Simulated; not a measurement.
# BiBr3: which structure is lowest, part 2 of 3

2 trial structures of BiBr3 are relaxed, then compared.

DFT PBE, scalar-relativistic, plane waves, PAW. The steps go on from the part before.

## 4. The relaxation (candidate A)

The input, input.yaml:

```yaml
crystal:
  lattice:
    - [4.7616779409, 0.0, 0.0]
    - [0.0, 4.7616779409, 0.0]
    - [0.0, 0.0, 4.7616779409]
  atoms:
    - { symbol: Bi, position: [0.0, 0.0, 0.0] }
    - { symbol: Br, position: [0.0, 0.5, 0.5] }
    - { symbol: Br, position: [0.5, 0.0, 0.5] }
    - { symbol: Br, position: [0.5, 0.5, 0.0] }
basis:
  ecutwfc: 420
kpoints:
  mp_grid: { grid: [10, 10, 10] }
hamiltonian:
  xc: pbe
scf:
  occupations: { method: gaussian, width: 0.1 }
output:
  forces: true
  stress: true
  eigenvalues: true
relax:
  adjacent_minimum: "off"
  f_tol: 0.01
  max_steps: 80
  cell: { stress_tol: 0.05 }
```

Launch:

```sh
$ dft run input.yaml --threads 1 --pin off --max-ram 2560MiB --backend cpu --events-out ev --progress --plain --runs-dir out
```

What it wrote, shortened:

```text
Warning: RAYON_NUM_THREADS=1 ignored (pool sized by the plan → 1); use --threads N
[...]
Pseudopotentials: kind: paw
Pseudopotential: Bi, paw, valence charge 15, recommended cutoff 420 eV (normal), Bi.paw
Pseudopotential: Br, paw, valence charge 7, recommended cutoff 420 eV (normal), Br.paw
Functional definition: PBE
[...]
Crystal: 4 atoms, lattice volume = 107.964 Å³
[...]
  cell:  # Å, volume = 108.5352 Å³
    - [4.770057070257943, -1.2839532962581572e-34, 3.209883240645393e-35]
    - [-1.2839532962581572e-34, 4.770057070257943, 0.0]
    - [3.209883240645393e-35, 0.0, 4.770057070257943]
  atoms:
    - { symbol: Bi, position: [-1.4153626155238505e-37, -1.2178701575437783e-37, -4.6081573528683506e-38] }
    - { symbol: Br, position: [-1.942009170137369e-37, 0.5, 0.5] }
    - { symbol: Br, position: [0.5, -2.9623868697008707e-38, 0.5] }
    - { symbol: Br, position: [0.5, 0.5, 6.583081932669047e-39] }
```

Wall time 27 s (1 thread of Arm Neoverse V1, shared host); peak memory 0.41 GiB.

The steps of the relaxation:

```
step  E - E(step 1) (eV/cell)  largest force component (eV/Å)  pressure (GPa)  volume (Å³)
   1                   0.0000                          0.0000            0.21       107.96
   2                  -0.0003                          0.0000           -0.01       108.54
   3                  -0.0003                          0.0000           -0.01       108.54
```

Step 1 is the start. Step 3 repeats the geometry before it on a plane-wave basis chosen anew for that cell, so its energy need not be comparable with the rows above.

|  | before | after | change |
| --- | --- | --- | --- |
| a (Å) | 4.762 | 4.770 | +0.2 % |
| b (Å) | 4.762 | 4.770 | +0.2 % |
| c (Å) | 4.762 | 4.770 | +0.2 % |
| volume (Å³/atom) | 26.99 | 27.13 | +0.5 % |
| shortest distance (Å) | 3.367 | 3.373 | +0.2 % |
| space group (0.01 Å) | Pm-3m | Pm-3m | same |

Forces and stress were held to the start's 48 operations: a distortion of lower symmetry was not tested.

## 5. Candidate B: BiF3 (D0_3) type (Fm-3m, No. 225)

The structure is cubic, space group Fm-3m (No. 225). Conventional cell: a = 8.405 Å, b = 8.405 Å, c = 8.405 Å, α = 90.00°, β = 90.00°, γ = 90.00°. Bi (site symmetry m-3m) is surrounded by 8 Br at 3.64 Å. Br (site symmetry m-3m) is surrounded by 8 Br at 3.64 Å. Br (site symmetry -43m) has 4 Bi at 3.64 Å and 4 Br at 3.64 Å as nearest neighbours.

```cif
data_structure
_symmetry_space_group_name_H-M 'P 1'
_symmetry_Int_Tables_number 1
_cell_length_a 5.9435
_cell_length_b 5.9435
_cell_length_c 5.9435
_cell_angle_alpha 60.000
_cell_angle_beta 60.000
_cell_angle_gamma 60.000
_cell_volume 148.46
loop_
_atom_site_label
_atom_site_type_symbol
_atom_site_fract_x
_atom_site_fract_y
_atom_site_fract_z
_atom_site_occupancy
Bi1 Bi 0.00000 0.00000 0.00000 1
Br1 Br 0.50000 0.50000 0.50000 1
Br2 Br 0.25000 0.25000 0.25000 1
Br3 Br 0.75000 0.75000 0.75000 1
```

## 6. Probe: one point at the start (candidate B)

The input, input.yaml:

```yaml
crystal:
  lattice:
    - [0.0, 4.2026894275, 4.2026894275]
    - [4.2026894275, 0.0, 4.2026894275]
    - [4.2026894275, 4.2026894275, 0.0]
  atoms:
    - { symbol: Bi, position: [0.0, 0.0, 0.0] }
    - { symbol: Br, position: [0.5, 0.5, 0.5] }
    - { symbol: Br, position: [0.25, 0.25, 0.25] }
    - { symbol: Br, position: [0.75, 0.75, 0.75] }
basis:
  ecutwfc: 420
kpoints:
  mp_grid: { grid: [4, 4, 4] }
hamiltonian:
  xc: pbe
scf:
  occupations: { method: gaussian, width: 0.1 }
  lower_state_search: "off"
output:
  forces: true
  stress: true
  eigenvalues: true
```

Launch:

```sh
$ dft run input.yaml --threads 1 --pin off --max-ram 2560MiB --backend cpu --events-out ev --progress --plain --runs-dir out
```

What it wrote, shortened:

```text
Warning: RAYON_NUM_THREADS=1 ignored (pool sized by the plan → 1); use --threads N
[...]
[... 4 set-up lines as earlier in the session ...]
[...]
Crystal: 4 atoms, lattice volume = 148.461 Å³
[...]
  atom   1  Bi    -0.00000000     0.00000000     0.00000000
  atom   2  Br     0.00000000     0.00000000     0.00000000
  atom   3  Br     0.00000000     0.00000000    -0.00000000
  atom   4  Br     0.00000000     0.00000000    -0.00000000
[...]
--- Stress (GPa, compression-positive) ---
       -6.493400      -0.000000      -0.000000
        0.000000      -6.493400       0.000000
       -0.000000       0.000000      -6.493400
  P = ⅓ Tr σ = -6.4934 GPa (-64.934 kbar)
--- Band table (eV; the first three rows and the last of 8) ---
[... band rows left out ...]
[...]
```

Wall time 2.1 s (1 thread of Arm Neoverse V1, shared host); peak memory 0.35 GiB.

The probe gives pressure -6.5 GPa, largest force 0.00 eV/Å, gap on this mesh 0.11 eV. Stress or forces are large, so a loose relaxation on a coarse mesh comes first.

[end of part 2 of 3]
